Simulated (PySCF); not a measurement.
# C₂H₆FPSi: core binding energies at several levels of theory, part 3 of 4

PySCF 2.14.0. Atoms count from 0. The steps go on from the part before.

## 8. Core-electron binding energies: SCAN, X2C

What the job is given:

```
{"job": {"kind": "xps", "basis": "pcX-1"}, "charge": 0, "multiplicity": 1}
F      0.250901     1.730089    -1.020433
C     -0.717278     0.814927    -0.714464
C     -0.879473     0.512199     0.765386
Si    -0.212422    -0.933406    -0.225871
P      1.991853    -1.362583    -0.263259
H     -1.636393     1.006996    -1.283764
H     -0.164846     1.030754     1.415549
H     -1.899487     0.506018     1.166416
H     -1.131756    -2.054044    -0.550129
H      2.272283     0.024118    -0.461454
H      2.163616    -1.300083     1.153831
```

Level: delta-SCF UKS SCAN, pcX-1 on the ionised atom, pcseg-1 elsewhere, spin-free X2C.

Log:

```text
ground state, core basis on atom 0 (F), 118 functions
  cycle   1  E = -811.67641258  |g| = 5.93e-01
  cycle   2  E = -811.54972532  |g| = 9.91e-01
  cycle   3  E = -811.74142939  |g| = 1.03e-01
  cycle   4  E = -811.74417020  |g| = 3.96e-02
  cycle   5  E = -811.74462990  |g| = 1.13e-02
  cycle   6  E = -811.74466026  |g| = 4.56e-03
  cycle   7  E = -811.74466434  |g| = 1.39e-03
  cycle   8  E = -811.74466525  |g| = 6.38e-04
  cycle   9  E = -811.74466543  |g| = 1.01e-04
  E(ground) = -811.80013412 Eh
hole in F 1s of atom 0
  cycle   1  E = -785.40986306  |g| = 2.57e+00
  cycle   2  E = -784.16929639  |g| = 2.49e+00
  cycle   3  E = -785.51849719  |g| = 1.05e+00
  cycle   4  E = -786.19122225  |g| = 4.37e-01
  cycle   5  E = -786.28862617  |g| = 1.30e-01
  cycle   6  E = -786.29513561  |g| = 6.51e-02
  cycle   7  E = -786.29742399  |g| = 8.44e-03
  cycle   8  E = -786.29746229  |g| = 3.43e-03
  cycle   9  E = -786.29747094  |g| = 7.48e-04
  cycle  10  E = -786.29747080  |g| = 2.94e-04
  E(ion) = -786.35835012 Eh   <S^2> = 0.7568   hole on atom = 1.000   binding energy = 692.306 eV
ground state, core basis on atom 1 (C), 118 functions
  cycle   1  E = -811.74677130  |g| = 3.89e-02
  cycle   2  E = -811.74641180  |g| = 5.31e-02
  cycle   3  E = -811.74701477  |g| = 7.29e-03
  cycle   4  E = -811.74702877  |g| = 3.52e-03
  cycle   5  E = -811.74703192  |g| = 9.54e-04
  cycle   6  E = -811.74703382  |g| = 2.36e-04
  E(ground) = -811.80056341 Eh
hole in C 1s of atom 1
  cycle   1  E = -800.42819786  |g| = 1.51e+00
  cycle   2  E = -797.05724510  |g| = 2.65e+00
  cycle   3  E = -800.46536638  |g| = 1.03e+00
  cycle   4  E = -800.93956394  |g| = 4.39e-01
  cycle   5  E = -800.99324276  |g| = 1.93e-01
  cycle   6  E = -801.00636614  |g| = 4.96e-02
  cycle   7  E = -801.00808719  |g| = 1.23e-02
  cycle   8  E = -801.00817078  |g| = 5.60e-03
  cycle   9  E = -801.00819312  |g| = 2.03e-03
  cycle  10  E = -801.00819717  |g| = 1.02e-03
  cycle  11  E = -801.00819865  |g| = 4.55e-04
  E(ion) = -801.06174587 Eh   <S^2> = 0.7747   hole on atom = 1.000   binding energy = 292.218 eV
ground state, core basis on atom 2 (C), 118 functions
  cycle   1  E = -811.74718425  |g| = 4.39e-02
  cycle   2  E = -811.74666925  |g| = 6.23e-02
  cycle   3  E = -811.74759978  |g| = 4.15e-03
  cycle   4  E = -811.74760267  |g| = 2.68e-03
  cycle   5  E = -811.74760312  |g| = 8.39e-04
  cycle   6  E = -811.74760303  |g| = 1.53e-04
  E(ground) = -811.80165311 Eh
hole in C 1s of atom 2
  cycle   1  E = -800.49866300  |g| = 1.51e+00
  cycle   2  E = -799.49583194  |g| = 1.98e+00
  cycle   3  E = -800.99092845  |g| = 4.40e-01
  cycle   4  E = -801.04284184  |g| = 3.08e-01
  cycle   5  E = -801.08139578  |g| = 7.05e-02
  cycle   6  E = -801.08294292  |g| = 2.24e-02
  cycle   7  E = -801.08327230  |g| = 4.49e-03
  cycle   8  E = -801.08329008  |g| = 2.12e-03
  cycle   9  E = -801.08329498  |g| = 9.97e-04
  cycle  10  E = -801.08329710  |g| = 2.96e-04
  E(ion) = -801.13579971 Eh   <S^2> = 0.7709   hole on atom = 1.000   binding energy = 290.233 eV
ground state, core basis on atom 3 (Si), 130 functions
  cycle   1  E = -811.84467203  |g| = 1.81e-01
  cycle   2  E = -811.84412918  |g| = 5.89e-02
  cycle   3  E = -811.84329195  |g| = 7.61e-02
  cycle   4  E = -811.84505801  |g| = 9.68e-03
  cycle   5  E = -811.84507322  |g| = 3.99e-03
  cycle   6  E = -811.84507660  |g| = 2.68e-04
  E(ground) = -811.85694231 Eh
hole in Si 1s of atom 3
  cycle   1  E = -742.91038762  |g| = 4.35e+00
  cycle   2  E = -742.71954718  |g| = 2.25e+00
  cycle   3  E = -743.18961658  |g| = 1.08e+00
  cycle   4  E = -743.89613922  |g| = 4.04e-01
  cycle   5  E = -743.97152054  |g| = 1.66e-01
  cycle   6  E = -743.98270021  |g| = 4.87e-02
  cycle   7  E = -743.98402877  |g| = 1.03e-02
  cycle   8  E = -743.98411446  |g| = 3.75e-03
  cycle   9  E = -743.98412227  |g| = 1.86e-03
  cycle  10  E = -743.98412288  |g| = 6.21e-04
  cycle  11  E = -743.98412418  |g| = 4.11e-04
  E(ion) = -744.00463149 Eh   <S^2> = 0.7532   hole on atom = 1.000   binding energy = 1846.355 eV
hole in Si 2p of atom 3
  cycle   1  E = -807.56528439  |g| = 1.24e+00
  cycle   2  E = -807.18401780  |g| = 1.29e+00
  cycle   3  E = -807.78633201  |g| = 4.29e-01
  cycle   4  E = -807.89277492  |g| = 1.38e-01
  cycle   5  E = -807.89814646  |g| = 6.79e-02
  cycle   6  E = -807.90070383  |g| = 9.78e-03
  cycle   7  E = -807.90076914  |g| = 3.99e-03
  cycle   8  E = -807.90077910  |g| = 2.15e-03
  cycle   9  E = -807.90078361  |g| = 5.74e-04
  cycle  10  E = -807.90078273  |g| = 3.14e-04
  E(ion) = -807.92384747 Eh   <S^2> = 0.7522   hole on atom = 1.002   binding energy = 107.025 eV
  2p3/2 = 106.779 eV   2p1/2 = 107.400 eV
ground state, core basis on atom 4 (P), 130 functions
  cycle   1  E = -811.86196392  |g| = 2.16e-01
  cycle   2  E = -811.86150067  |g| = 5.98e-02
  cycle   3  E = -811.86116828  |g| = 7.09e-02
  cycle   4  E = -811.86280340  |g| = 8.25e-03
  cycle   5  E = -811.86281426  |g| = 4.03e-03
  cycle   6  E = -811.86281663  |g| = 3.40e-04
  E(ground) = -811.88591830 Eh
hole in P 1s of atom 4
  cycle   1  E = -731.69781550  |g| = 4.71e+00
  cycle   2  E = -730.38041916  |g| = 2.47e+00
  cycle   3  E = -725.88701370  |g| = 2.71e+00
  cycle   4  E = -732.78320889  |g| = 3.39e-01
  cycle   5  E = -732.80000905  |g| = 3.00e-01
  cycle   6  E = -732.84552656  |g| = 4.81e-02
  cycle   7  E = -732.84645290  |g| = 2.36e-02
  cycle   8  E = -732.84668910  |g| = 6.05e-03
  cycle   9  E = -732.84669920  |g| = 2.85e-03
  cycle  10  E = -732.84670442  |g| = 5.89e-04
  cycle  11  E = -732.84670535  |g| = 2.69e-04
  E(ion) = -732.87116873 Eh   <S^2> = 0.7520   hole on atom = 1.000   binding energy = 2150.101 eV
hole in P 2p of atom 4
  cycle   1  E = -806.43272604  |g| = 1.38e+00
  cycle   2  E = -805.18794999  |g| = 1.62e+00
  cycle   3  E = -806.42800411  |g| = 7.48e-01
  cycle   4  E = -806.80944372  |g| = 1.38e-01
  cycle   5  E = -806.81406908  |g| = 1.16e-01
  cycle   6  E = -806.82076112  |g| = 4.12e-02
  cycle   7  E = -806.82160741  |g| = 1.26e-02
  cycle   8  E = -806.82166503  |g| = 4.08e-03
  cycle   9  E = -806.82167539  |g| = 1.78e-03
  cycle  10  E = -806.82167782  |g| = 4.56e-04
  E(ion) = -806.85556888 Eh   <S^2> = 0.7533   hole on atom = 1.002   binding energy = 136.883 eV
  2p3/2 = 136.656 eV   2p1/2 = 137.543 eV
```

Run time: 55 s. Hardware: 1 thread of Arm Neoverse N1, shared host; peak memory 0.59 GiB.

The holes in one table. −ε is the ground-state orbital energy:

| hole | stands for | environment | ΔSCF (eV; 2p as the shell's mean) | −ε (eV) | ⟨S²⟩ |
| --- | --- | --- | --- | --- | --- |
| F1s on F0 | F0 | fluorine on an sp3 carbon | 692.31 | 666.1 | 0.757 |
| C1s on C1 | C1 | three-membered-ring carbon bearing a halogen | 292.22 | 275.6 | 0.775 |
| C1s on C2 | C2 | three-membered-ring carbon | 290.23 | 273.7 | 0.771 |
| Si1s on Si3 | Si3 | silicon bonded to 2 C, P, H, in a 3-membered ring | 1846.36 | 1793.6 | 0.753 |
| Si2p on Si3 | Si3 | silicon bonded to 2 C, P, H, in a 3-membered ring | 106.99 | 96.5 | 0.752 |
| P1s on P4 | P4 | phosphorus bonded to Si, 2 H | 2150.10 | 2092.9 | 0.752 |
| P2p on P4 | P4 | phosphorus bonded to Si, 2 H | 136.95 | 125.9 | 0.753 |

With the spin-orbit splitting: Si3 2p3/2 106.78, 2p1/2 107.40 eV; P4 2p3/2 136.66, 2p1/2 137.54 eV. The table gives each 2p level as the mean over the whole 2p shell (two parts 2p3/2, one part 2p1/2), which differs a little from the single hole in the log.

## 9. Core-electron binding energies: SCAN, X2C

The job, as its differences from that of step 8:

```diff
@@ -1,2 +1,2 @@
-{"job": {"kind": "xps", "basis": "pcX-1"}, "charge": 0, "multiplicity": 1}
+{"job": {"kind": "xps", "basis": "def2-TZVP"}, "charge": 0, "multiplicity": 1}
 F      0.250901     1.730089    -1.020433
```

Level: delta-SCF UKS SCAN, def2-TZVP on the ionised atom, pcseg-1 elsewhere, spin-free X2C.

Log:

```text
ground state, core basis on atom 0 (F), 125 functions
  cycle   1  E = -811.73763443  |g| = 5.85e-01
  cycle   2  E = -811.59839464  |g| = 1.02e+00
  cycle   3  E = -811.80359268  |g| = 1.08e-01
  cycle   4  E = -811.80640287  |g| = 3.96e-02
  cycle   5  E = -811.80683509  |g| = 1.08e-02
  cycle   6  E = -811.80686349  |g| = 3.45e-03
  cycle   7  E = -811.80686835  |g| = 8.16e-04
  cycle   8  E = -811.80686707  |g| = 4.65e-04
  E(ground) = -811.86236974 Eh
hole in F 1s of atom 0
  cycle   1  E = -785.45955003  |g| = 2.46e+00
  cycle   2  E = -784.23666308  |g| = 2.28e+00
  cycle   3  E = -785.46300147  |g| = 1.11e+00
  cycle   4  E = -786.24991274  |g| = 4.07e-01
  cycle   5  E = -786.32470441  |g| = 1.49e-01
  cycle   6  E = -786.33420739  |g| = 6.57e-02
  cycle   7  E = -786.33650328  |g| = 7.71e-03
  cycle   8  E = -786.33653231  |g| = 3.46e-03
  cycle   9  E = -786.33654010  |g| = 8.04e-04
  cycle  10  E = -786.33654036  |g| = 2.95e-04
  E(ion) = -786.39807016 Eh   <S^2> = 0.7566   hole on atom = 1.000   binding energy = 692.919 eV
ground state, core basis on atom 1 (C), 125 functions
  cycle   1  E = -811.77088685  |g| = 7.43e-02
  cycle   2  E = -811.76900520  |g| = 1.30e-01
  cycle   3  E = -811.77171278  |g| = 6.49e-03
  cycle   4  E = -811.77172029  |g| = 2.70e-03
  cycle   5  E = -811.77172398  |g| = 9.95e-04
  cycle   6  E = -811.77172268  |g| = 1.98e-04
  E(ground) = -811.82571495 Eh
hole in C 1s of atom 1
  cycle   1  E = -800.45203475  |g| = 1.48e+00
  cycle   2  E = -797.12731422  |g| = 2.49e+00
  cycle   3  E = -800.34828486  |g| = 1.13e+00
  cycle   4  E = -800.93888719  |g| = 4.53e-01
  cycle   5  E = -801.00107186  |g| = 2.12e-01
  cycle   6  E = -801.01620366  |g| = 5.44e-02
  cycle   7  E = -801.01832155  |g| = 1.43e-02
  cycle   8  E = -801.01842904  |g| = 6.46e-03
  cycle   9  E = -801.01845833  |g| = 2.11e-03
  cycle  10  E = -801.01846103  |g| = 1.17e-03
  cycle  11  E = -801.01846398  |g| = 4.52e-04
  E(ion) = -801.07211854 Eh   <S^2> = 0.7739   hole on atom = 1.000   binding energy = 292.620 eV
ground state, core basis on atom 2 (C), 125 functions
  cycle   1  E = -811.76863634  |g| = 1.88e-02
  cycle   2  E = -811.76857154  |g| = 2.36e-02
  cycle   3  E = -811.76871434  |g| = 3.33e-03
  cycle   4  E = -811.76871821  |g| = 1.06e-03
  cycle   5  E = -811.76871942  |g| = 5.37e-04
  cycle   6  E = -811.76871983  |g| = 1.25e-04
  E(ground) = -811.82330168 Eh
hole in C 1s of atom 2
  cycle   1  E = -800.51808732  |g| = 1.48e+00
  cycle   2  E = -799.53543830  |g| = 1.85e+00
  cycle   3  E = -800.96892317  |g| = 4.89e-01
  cycle   4  E = -801.05104892  |g| = 2.99e-01
  cycle   5  E = -801.08650586  |g| = 7.34e-02
  cycle   6  E = -801.08829549  |g| = 2.40e-02
  cycle   7  E = -801.08866863  |g| = 4.63e-03
  cycle   8  E = -801.08869019  |g| = 2.44e-03
  cycle   9  E = -801.08869646  |g| = 1.06e-03
  cycle  10  E = -801.08869648  |g| = 3.51e-04
  E(ion) = -801.14138837 Eh   <S^2> = 0.7700   hole on atom = 1.000   binding energy = 290.670 eV
ground state, core basis on atom 3 (Si), 127 functions
  cycle   1  E = -811.79518982  |g| = 4.02e-02
  cycle   2  E = -811.79504062  |g| = 3.88e-02
  cycle   3  E = -811.79538658  |g| = 1.09e-02
  cycle   4  E = -811.79542421  |g| = 2.74e-03
  cycle   5  E = -811.79542607  |g| = 7.36e-04
  cycle   6  E = -811.79542788  |g| = 2.32e-04
  E(ground) = -811.80855318 Eh
hole in Si 1s of atom 3
  cycle   1  E = -742.84232238  |g| = 2.96e+00
  cycle   2  E = -742.51989111  |g| = 1.92e+00
  cycle   3  E = -743.12349775  |g| = 9.68e-01
  cycle   4  E = -743.76222898  |g| = 2.58e-01
  cycle   5  E = -743.78625109  |g| = 1.41e-01
  cycle   6  E = -743.79592672  |g| = 2.55e-02
  cycle   7  E = -743.79631021  |g| = 9.37e-03
  cycle   8  E = -743.79636828  |g| = 4.90e-03
  cycle   9  E = -743.79638150  |g| = 1.34e-03
  cycle  10  E = -743.79638374  |g| = 6.54e-04
  cycle  11  E = -743.79638361  |g| = 4.41e-04
  E(ion) = -743.81772031 Eh   <S^2> = 0.7532   hole on atom = 1.000   binding energy = 1850.125 eV
hole in Si 2p of atom 3
  cycle   1  E = -807.51583821  |g| = 1.19e+00
  cycle   2  E = -807.06205431  |g| = 1.27e+00
  cycle   3  E = -807.70990664  |g| = 4.65e-01
  cycle   4  E = -807.83978093  |g| = 1.37e-01
  cycle   5  E = -807.84462027  |g| = 7.33e-02
  cycle   6  E = -807.84753965  |g| = 1.14e-02
  cycle   7  E = -807.84763543  |g| = 3.73e-03
  cycle   8  E = -807.84764229  |g| = 2.20e-03
  cycle   9  E = -807.84764497  |g| = 5.75e-04
  cycle  10  E = -807.84764524  |g| = 3.09e-04
  E(ion) = -807.87318709 Eh   <S^2> = 0.7520   hole on atom = 1.003   binding energy = 107.087 eV
  2p3/2 = 106.852 eV   2p1/2 = 107.464 eV
ground state, core basis on atom 4 (P), 127 functions
  cycle   1  E = -811.78369863  |g| = 4.54e-02
  cycle   2  E = -811.78323416  |g| = 5.68e-02
  cycle   3  E = -811.78440091  |g| = 6.29e-03
  cycle   4  E = -811.78440933  |g| = 2.59e-03
  cycle   5  E = -811.78441139  |g| = 5.43e-04
  cycle   6  E = -811.78441202  |g| = 2.57e-04
  E(ground) = -811.80918485 Eh
hole in P 1s of atom 4
  cycle   1  E = -731.59825508  |g| = 3.19e+00
  cycle   2  E = -729.20596559  |g| = 2.46e+00
  cycle   3  E = -725.22224605  |g| = 2.84e+00
  cycle   4  E = -732.49290507  |g| = 4.17e-01
  cycle   5  E = -732.56890427  |g| = 3.11e-01
  cycle   6  E = -732.61685550  |g| = 8.12e-02
  cycle   7  E = -732.62011573  |g| = 2.40e-02
  cycle   8  E = -732.62033469  |g| = 9.25e-03
  cycle   9  E = -732.62037079  |g| = 3.60e-03
  cycle  10  E = -732.62037767  |g| = 1.13e-03
  cycle  11  E = -732.62037846  |g| = 3.26e-04
  E(ion) = -732.64621266 Eh   <S^2> = 0.7520   hole on atom = 1.000   binding energy = 2154.134 eV
hole in P 2p of atom 4
  cycle   1  E = -806.35038811  |g| = 1.33e+00
  cycle   2  E = -804.41953494  |g| = 1.83e+00
  cycle   3  E = -806.25436666  |g| = 8.25e-01
  cycle   4  E = -806.71841302  |g| = 1.58e-01
  cycle   5  E = -806.72532521  |g| = 1.28e-01
  cycle   6  E = -806.73336547  |g| = 4.46e-02
  cycle   7  E = -806.73440413  |g| = 1.15e-02
  cycle   8  E = -806.73445844  |g| = 3.61e-03
  cycle   9  E = -806.73446486  |g| = 2.11e-03
  cycle  10  E = -806.73446847  |g| = 5.54e-04
  cycle  11  E = -806.73447005  |g| = 3.04e-04
  E(ion) = -806.77123796 Eh   <S^2> = 0.7534   hole on atom = 1.002   binding energy = 137.090 eV
  2p3/2 = 136.867 eV   2p1/2 = 137.741 eV
```

It took 61 s on 1 thread of Arm Neoverse N1, shared host; peak memory 0.59 GiB.

Binding energies by hole, beside the orbital energy of the ground state; the difference holds orbital relaxation and, for a density functional, its self-interaction error:

| hole | stands for | environment | ΔSCF (eV; 2p as the shell's mean) | −ε (eV) | ⟨S²⟩ |
| --- | --- | --- | --- | --- | --- |
| F1s on F0 | F0 | fluorine on an sp3 carbon | 692.92 | 666.6 | 0.757 |
| C1s on C1 | C1 | three-membered-ring carbon bearing a halogen | 292.62 | 275.6 | 0.774 |
| C1s on C2 | C2 | three-membered-ring carbon | 290.67 | 273.8 | 0.770 |
| Si1s on Si3 | Si3 | silicon bonded to 2 C, P, H, in a 3-membered ring | 1850.12 | 1794.5 | 0.753 |
| Si2p on Si3 | Si3 | silicon bonded to 2 C, P, H, in a 3-membered ring | 107.06 | 96.5 | 0.752 |
| P1s on P4 | P4 | phosphorus bonded to Si, 2 H | 2154.13 | 2094.0 | 0.752 |
| P2p on P4 | P4 | phosphorus bonded to Si, 2 H | 137.16 | 126.0 | 0.753 |

With the spin-orbit splitting: Si3 2p3/2 106.85, 2p1/2 107.46 eV; P4 2p3/2 136.87, 2p1/2 137.74 eV. The table gives each 2p level as the mean over the whole 2p shell (two parts 2p3/2, one part 2p1/2), which differs a little from the single hole in the log.

[end of part 3 of 4]
